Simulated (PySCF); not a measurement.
# C₂H₄AlBrClN: NMR shifts at several levels of theory, part 2 of 2

PySCF 2.14.0. Atoms count from 0. Earlier steps stand in the parts before.

## Step 6: Shielding tensors: PBE0/cc-pVTZ

The job: settings as JSON, then the geometry in Å.

```
{"job": {"kind": "nmr", "xc": "PBE0", "basis": "cc-pVTZ", "pop": true}, "charge": 0, "multiplicity": 1}
C     -1.724836     0.553531     1.275897
C     -0.679408     0.208788     0.343230
N      0.168592    -0.072063    -0.381681
Al     1.755859    -0.645769    -1.466676
Cl     2.490062     1.261707    -2.061945
Br     2.891683    -1.661127     0.247031
H     -2.188794     1.505495     0.981098
H     -2.487082    -0.238529     1.285070
H     -1.292336     0.654026     2.282205
H      1.148752    -1.577840    -2.585701
```

With the program's defaults for keys left out, this is: GIAO PBE0/cc-pVTZ NMR shielding, non-relativistic, gas phase.

What it wrote:

```text
coarse grid: 45368 points
cycle   1  E = -3409.6499424777  dE = -5.882e-01  |g| = 4.631e-01  |ddm| = 6.118e+00
cycle   2  E = -3409.5622650585  dE =  8.768e-02  |g| = 8.233e-01  |ddm| = 1.727e+00
cycle   3  E = -3409.7004767643  dE = -1.382e-01  |g| = 1.728e-01  |ddm| = 1.004e+00
cycle   4  E = -3409.7064603239  dE = -5.984e-03  |g| = 5.634e-02  |ddm| = 2.786e-01
cycle   5  E = -3409.7071712697  dE = -7.109e-04  |g| = 7.504e-03  |ddm| = 8.054e-02
cycle   6  E = -3409.7071839195  dE = -1.265e-05  |g| = 2.466e-03  |ddm| = 1.324e-02
cycle   7  E = -3409.7071856509  dE = -1.731e-06  |g| = 4.432e-04  |ddm| = 4.712e-03
final grid: 91608 points
cycle   8  E = -3409.7071402641  dE = -4.346e-08  |g| = 4.566e-04  |ddm| = 2.454e-03
cycle   9  E = -3409.7071402583  dE =  5.714e-09  |g| = 4.878e-04  |ddm| = 1.485e-03
cycle  10  E = -3409.7071403163  dE = -5.799e-08  |g| = 2.515e-05  |ddm| = 7.432e-04
cycle  11  E = -3409.7071403164  dE = -6.412e-11  |g| = 1.646e-05  |ddm| = 4.167e-05
converged SCF energy = -3409.7071403164

GIAO shielding tensors (ppm)
atom      isotropic    diamagn.    paramagn.     s11        s22        s33       span
  0 C      186.991     243.770     -56.779    178.193    178.776    204.005     25.812
  1 C       64.156     276.190    -212.033    -36.152    -33.717    262.338    298.490
  2 N       35.713     314.735    -279.022   -114.957   -105.687    327.783    442.741
  3 Al     446.316     799.876    -353.560    382.226    465.514    491.207    108.981
  4 Cl     950.951    1147.755    -196.804    876.299    928.135   1048.420    172.121
  5 Br    2690.296    3122.464    -432.168   2498.267   2642.818   2929.803    431.536
  6 H       29.095      28.214       0.880     24.170     26.938     36.176     12.005
  7 H       29.095      28.278       0.817     24.268     26.895     36.122     11.854
  8 H       28.982      28.547       0.435     24.038     27.494     35.415     11.377
  9 H       26.813      28.242      -1.429     23.047     24.495     32.897      9.849
```

It took 27 s on 1 thread of Intel Xeon 6975P-C, shared host; peak memory 1.2 GiB.

In short: δ C1 123.1, C0 0.3, N2 231.1, Al3 46.3, H9 4.48, H6 2.23 ppm (means over like atoms).

## Step 7: NMR shieldings: PBE0/aug-cc-pVDZ

The job, as its differences from that of step 6:

```diff
@@ -1,2 +1,2 @@
-{"job": {"kind": "nmr", "xc": "PBE0", "basis": "cc-pVTZ", "pop": true}, "charge": 0, "multiplicity": 1}
+{"job": {"kind": "nmr", "xc": "PBE0", "basis": "aug-cc-pVDZ", "pop": true}, "charge": 0, "multiplicity": 1}
 C     -1.724836     0.553531     1.275897
```

With the program's defaults for keys left out, this is: GIAO PBE0/aug-cc-pVDZ NMR shielding, non-relativistic, gas phase.

What it wrote:

```text
coarse grid: 45368 points
cycle   1  E = -3409.5182735560  dE = -5.421e-01  |g| = 4.340e-01  |ddm| = 9.860e+00
cycle   2  E = -3409.4266995013  dE =  9.157e-02  |g| = 8.131e-01  |ddm| = 2.717e+00
cycle   3  E = -3409.5703977588  dE = -1.437e-01  |g| = 1.522e-01  |ddm| = 1.550e+00
cycle   4  E = -3409.5759149008  dE = -5.517e-03  |g| = 3.975e-02  |ddm| = 4.381e-01
cycle   5  E = -3409.5763073971  dE = -3.925e-04  |g| = 6.410e-03  |ddm| = 9.312e-02
cycle   6  E = -3409.5763202657  dE = -1.287e-05  |g| = 1.311e-03  |ddm| = 2.305e-02
cycle   7  E = -3409.5763207741  dE = -5.084e-07  |g| = 3.208e-04  |ddm| = 7.714e-03
final grid: 91608 points
cycle   8  E = -3409.5762786895  dE = -2.740e-08  |g| = 3.250e-04  |ddm| = 8.219e-03
cycle   9  E = -3409.5762786778  dE =  1.169e-08  |g| = 3.998e-04  |ddm| = 1.620e-03
cycle  10  E = -3409.5762787144  dE = -3.657e-08  |g| = 1.319e-04  |ddm| = 8.074e-04
cycle  11  E = -3409.5762787182  dE = -3.845e-09  |g| = 5.847e-06  |ddm| = 2.105e-04
cycle  12  E = -3409.5762787182  dE = -1.864e-11  |g| = 1.796e-06  |ddm| = 3.774e-05
converged SCF energy = -3409.5762787182

GIAO shielding tensors (ppm)
atom      isotropic    diamagn.    paramagn.     s11        s22        s33       span
  0 C      194.104     235.169     -41.065    185.587    186.184    210.541     24.954
  1 C       75.770     274.834    -199.065    -19.214    -16.779    263.303    282.517
  2 N       53.284     334.396    -281.112    -89.194    -79.855    328.900    418.094
  3 Al     492.160     797.479    -305.319    444.825    504.871    526.782     81.957
  4 Cl     974.109    1144.622    -170.513    908.760    961.219   1052.347    143.588
  5 Br    2732.062    3119.396    -387.334   2556.521   2702.220   2937.445    380.924
  6 H       29.179      28.175       1.004     24.371     27.079     36.086     11.714
  7 H       29.177      28.173       1.005     24.462     27.028     36.042     11.579
  8 H       29.063      28.268       0.795     24.244     27.617     35.329     11.084
  9 H       26.710      26.184       0.525     22.994     24.216     32.919      9.924
```

Wall time 18 s (1 thread of Intel Xeon 6975P-C, shared host); peak memory 0.92 GiB.

Key values: δ C1 119.3, C0 1.0, N2 216.6, Al3 48.9, H9 4.69, H6 2.26 ppm (means over like atoms).

## Step 8: NMR shieldings: PBE0/pcSseg-0

The job, as its differences from that of step 7:

```diff
@@ -1,2 +1,2 @@
-{"job": {"kind": "nmr", "xc": "PBE0", "basis": "aug-cc-pVDZ", "pop": true}, "charge": 0, "multiplicity": 1}
+{"job": {"kind": "nmr", "xc": "PBE0", "basis": "pcSseg-0", "pop": true}, "charge": 0, "multiplicity": 1}
 C     -1.724836     0.553531     1.275897
```

Method: GIAO PBE0/pcSseg-0 NMR shielding, non-relativistic, gas phase.

What it wrote:

```text
coarse grid: 45368 points
cycle   1  E = -3405.5453444330  dE = -1.317e+00  |g| = 4.660e-01  |ddm| = 3.368e+00
cycle   2  E = -3405.4715487724  dE =  7.380e-02  |g| = 7.903e-01  |ddm| = 1.609e+00
cycle   3  E = -3405.6019827048  dE = -1.304e-01  |g| = 1.918e-01  |ddm| = 7.536e-01
cycle   4  E = -3405.6102108709  dE = -8.228e-03  |g| = 4.791e-02  |ddm| = 2.528e-01
cycle   5  E = -3405.6107315659  dE = -5.207e-04  |g| = 3.928e-03  |ddm| = 5.000e-02
cycle   6  E = -3405.6107354963  dE = -3.930e-06  |g| = 1.332e-03  |ddm| = 7.592e-03
final grid: 91608 points
cycle   7  E = -3405.6106500120  dE = -5.225e-08  |g| = 1.307e-03  |ddm| = 3.767e-03
cycle   8  E = -3405.6106496870  dE =  3.250e-07  |g| = 1.813e-03  |ddm| = 3.405e-03
cycle   9  E = -3405.6106503512  dE = -6.642e-07  |g| = 6.248e-04  |ddm| = 1.841e-03
cycle  10  E = -3405.6106504378  dE = -8.661e-08  |g| = 2.359e-05  |ddm| = 5.510e-04
cycle  11  E = -3405.6106504379  dE = -1.382e-10  |g| = 2.948e-06  |ddm| = 3.136e-05
converged SCF energy = -3405.6106504379

GIAO shielding tensors (ppm)
atom      isotropic    diamagn.    paramagn.     s11        s22        s33       span
  0 C      189.079     240.085     -51.005    177.868    178.442    210.928     33.060
  1 C       61.307     283.312    -222.005    -40.970    -37.993    262.882    303.852
  2 N       37.635     343.053    -305.418   -114.960   -104.368    332.234    447.194
  3 Al     408.378     792.515    -384.138    329.836    439.619    455.678    125.842
  4 Cl     987.235    1147.909    -160.674    926.842    993.134   1041.729    114.887
  5 Br    2758.773    3121.801    -363.028   2582.248   2810.559   2883.512    301.264
  6 H       30.329      25.446       4.883     25.042     28.450     37.495     12.454
  7 H       30.343      25.498       4.846     25.176     28.433     37.422     12.246
  8 H       30.196      25.526       4.670     24.859     28.918     36.811     11.952
  9 H       27.687      28.463      -0.776     24.156     24.594     34.312     10.156
```

Run time: 5.9 s. Hardware: 1 thread of Intel Xeon 6975P-C, shared host; peak memory 0.64 GiB.

Key values: δ C1 132.2, C0 4.4, N2 228.4, Al3 67.5, H9 5.14, H6 2.54 ppm (means over like atoms).

## Step 9: Shielding tensors: PBE0/pcSseg-2

The job, as its differences from that of step 8:

```diff
@@ -1,2 +1,2 @@
-{"job": {"kind": "nmr", "xc": "PBE0", "basis": "pcSseg-0", "pop": true}, "charge": 0, "multiplicity": 1}
+{"job": {"kind": "nmr", "xc": "PBE0", "basis": "pcSseg-2", "pop": true}, "charge": 0, "multiplicity": 1}
 C     -1.724836     0.553531     1.275897
```

Level: GIAO PBE0/pcSseg-2 NMR shielding, non-relativistic, gas phase.

What it wrote:

```text
coarse grid: 45368 points
cycle   1  E = -3409.6460787451  dE = -8.261e-01  |g| = 1.007e+00  |ddm| = 2.495e+00
cycle   2  E = -3409.5628776628  dE =  8.320e-02  |g| = 9.653e-01  |ddm| = 8.303e-01
cycle   3  E = -3409.6508741206  dE = -8.800e-02  |g| = 5.538e-01  |ddm| = 6.447e-01
cycle   4  E = -3409.7131834462  dE = -6.231e-02  |g| = 9.539e-02  |ddm| = 2.805e-01
cycle   5  E = -3409.7147743107  dE = -1.591e-03  |g| = 1.797e-02  |ddm| = 7.039e-02
cycle   6  E = -3409.7148505692  dE = -7.626e-05  |g| = 3.127e-03  |ddm| = 1.850e-02
cycle   7  E = -3409.7148522768  dE = -1.708e-06  |g| = 9.812e-04  |ddm| = 2.787e-03
final grid: 91608 points
cycle   8  E = -3409.7148267779  dE =  1.463e-08  |g| = 1.373e-03  |ddm| = 2.877e-03
cycle   9  E = -3409.7148261804  dE =  5.975e-07  |g| = 2.272e-03  |ddm| = 1.969e-03
cycle  10  E = -3409.7148270387  dE = -8.583e-07  |g| = 5.245e-04  |ddm| = 1.170e-03
cycle  11  E = -3409.7148270941  dE = -5.537e-08  |g| = 2.590e-05  |ddm| = 2.756e-04
cycle  12  E = -3409.7148270942  dE = -1.519e-10  |g| = 3.381e-06  |ddm| = 2.504e-05
converged SCF energy = -3409.7148270942

GIAO shielding tensors (ppm)
atom      isotropic    diamagn.    paramagn.     s11        s22        s33       span
  0 C      183.536     243.086     -59.550    174.513    175.147    200.948     26.435
  1 C       56.280     269.749    -213.469    -47.570    -45.139    261.548    309.118
  2 N       24.996     340.094    -315.098   -131.065   -121.471    327.523    458.588
  3 Al     442.866     790.610    -347.744    372.926    465.780    489.894    116.968
  4 Cl     947.980    1148.482    -200.502    872.432    922.742   1048.767    176.335
  5 Br    2673.089    3125.560    -452.471   2474.307   2619.988   2924.972    450.664
  6 H       29.042      27.670       1.372     24.081     26.856     36.190     12.109
  7 H       29.044      27.786       1.258     24.191     26.803     36.138     11.947
  8 H       28.931      28.254       0.676     23.955     27.422     35.415     11.459
  9 H       26.780      27.305      -0.525     23.040     24.466     32.834      9.793
```

It took 38 s on 1 thread of Intel Xeon 6975P-C, shared host; peak memory 1.4 GiB.

This run: δ C1 127.8, C0 0.6, N2 236.7, Al3 42.4, H9 4.47, H6 2.24 ppm (means over like atoms).

## Step 10: Run by run: NMR shifts

Shifts (ppm) of some atoms, chosen among heavy atoms and hydrogens apart, means over like atoms, with basis size and wall time:

| run | C1 | H9 | H6 | N2 | Al3 | Cl4 | Br5 | functions | time |
| --- | --- | --- | --- | --- | --- | --- | --- | --- | --- |
| PBE0/6-31G* | 111.6 | 4.70 | 2.10 | 201.5 | 43.3 | -39 | -163 | 118 | 9.2 s |
| PBE0/def2-SVP | 115.4 | 4.20 | 2.10 | 218.3 | 35.0 | 2 | -102 | 130 | 9.2 s |
| PBE0/def2-TZVP | 124.8 | 4.69 | 2.19 | 233.4 | 42.4 | -11 | -73 | 239 | 24 s |
| PBE0/cc-pVDZ | 117.2 | 4.31 | 2.16 | 220.5 | 37.6 | -12 | -95 | 125 | 10 s |
| PBE0/cc-pVTZ | 123.1 | 4.48 | 2.23 | 231.1 | 46.3 | 1 | -72 | 257 | 27 s |
| PBE0/aug-cc-pVDZ | 119.3 | 4.69 | 2.26 | 216.6 | 48.9 | -6 | -88 | 195 | 18 s |
| PBE0/pcSseg-0 | 132.2 | 5.14 | 2.54 | 228.4 | 67.5 | -35 | -200 | 86 | 5.9 s |
| PBE0/pcSseg-2 | 127.8 | 4.47 | 2.24 | 236.7 | 42.4 | -7 | -81 | 313 | 38 s |

## Step 11: What came out

This closing draws on all 2 parts.

```
                                                            quantity            value
                                ¹³C shifts against TMS (PBE0/6-31G*)   111.6, 0.8 ppm
¹H shifts against TMS (PBE0/6-31G*, means over atoms taken as alike)   4.70, 2.10 ppm
                                ¹⁵N shifts against NH3 (PBE0/6-31G*)        201.5 ppm
                             ²⁷Al shifts against AlH4- (PBE0/6-31G*)         43.3 ppm
                               ³⁵Cl shifts against HCl (PBE0/6-31G*)          -39 ppm
                               ⁷⁹Br shifts against HBr (PBE0/6-31G*)         -163 ppm
                                           range of the shift of Br5  -200 to -72 ppm
```

**Reading.** Single values in the summary come from the first sound run of each kind (PBE0/6-31G*), which need not be the best level. At PBE0/6-31G*: The widest tensor belongs to N2: span 413 ppm, with a paramagnetic part of -271 ppm. Across the 8 runs the shift of Br5 moves most, between -200 (PBE0/pcSseg-0) and -72 ppm (PBE0/cc-pVTZ). Part of that comes from the computed reference. Spin-orbit coupling is left out, which matters for shieldings and couplings at and beside the heavy atoms. The geometry optimisation behind these runs did not converge, so the values belong to an unrelaxed structure.
